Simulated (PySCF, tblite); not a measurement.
**C5H5ClFSe radical: geometry, infrared bands and EPR parameters**

Wanted: the infrared bands and EPR parameters of C5H5ClFSe radical (`C[C]1C=C(Cl)[Se][C@H]1F`), by calculation.

Programs: tblite 0.8.0 and PySCF 2.14.0, with density-fitted response routines of our own. Each step states its level of theory. These are calculated values for one molecule in the gas phase, unless marked as measured. Atoms count from 0, in the outputs and in this text.

## 1. Starting geometry

13 atoms, charge 0, multiplicity 2; geometry from: force field or distance geometry start.

Bonds of the start (Å): C0–C1 1.52, C1–C2 1.51, C2–C3 1.32, C3–Cl4 1.76, C3–Se5 1.90, Se5–C6 1.94, C6–F7 1.38, C6–C1 1.54, C0–H8 1.11, C0–H9 1.12, C0–H10 1.12, C2–H11 1.09, C6–H12 1.13.

## 2. Geometry optimisation with GFN2-xTB

The job: settings as JSON, then the geometry in Å.

```
{"job": {"kind": "relax", "xc": "GFN2-xTB", "basis": "xTB"}, "charge": 0, "multiplicity": 2}
C     -1.670600    -0.278000     0.333100
C     -0.442100     0.138900    -0.466200
C      0.582600    -0.971200    -0.510700
C      1.843700    -0.585700    -0.483200
Cl     3.165900    -1.748200    -0.491500
Se     2.132800     1.284000    -0.319100
C      0.244200     1.379400     0.125500
F     -0.306100     2.523400    -0.410300
H     -1.403300    -0.561400     1.375300
H     -2.405400     0.566800     0.366900
H     -2.174000    -1.141000    -0.162100
H      0.284400    -2.012900    -0.622000
H      0.143500     1.406300     1.246500
```

Run with:

```
> OMP_NUM_THREADS=1 python probes_run.py task.json out
```

This one command runs all jobs of the session in turn.

**Question.** This job is followed by: GFN2-xTB harmonic vibrations, gas phase; UKS B3LYP, def2-TZVP-core on Se, pcH-1 on C Cl F H, non-relativistic, mean-field spin-orbit, GIAO. What will the session give for the following? strongest single infrared mode (GFN2-xTB); zero-point energy (GFN2-xTB); g(iso) (B3LYP); ⟨S²⟩; largest a(iso) (averaged by class); surface potential, least and greatest.

As calculated:

```
                                 quantity                 value
strongest single infrared mode (GFN2-xTB)  965 cm⁻¹, 167 km/mol
             zero-point energy (GFN2-xTB)         52.2 kcal/mol
                           g(iso) (B3LYP)               2.00830
                                     ⟨S²⟩    0.770 (exact 0.75)
       largest a(iso) (averaged by class)  19F on F7, 256.8 MHz
    surface potential, least and greatest    -0.91 V and 1.16 V
```

In words: Over 85 steps the energy fell by 1.020 eV; of the close pairs, C1–C2 changed most, 1.511 to 1.366 Å. No mode is imaginary among the 33: a minimum at this level. The strongest single mode, at 965 cm⁻¹, moves mainly C6. GFN2-xTB is a fitted tight-binding method: band positions and strengths are rough. Its intensities can rank the bands wrongly. The largest spin populations lie on C3 (0.55 e), C1 (0.52 e). The isotropic g lies 6.0 ppt above the free-electron value. The hyperfine terms hold no scalar relativity, which the heavier nuclei need.

Wall-clock times with 13 atoms in the input: PySCF, 4.1 min, on one thread of Arm Neoverse V1. The hosts were shared with other jobs, which can slow a run.
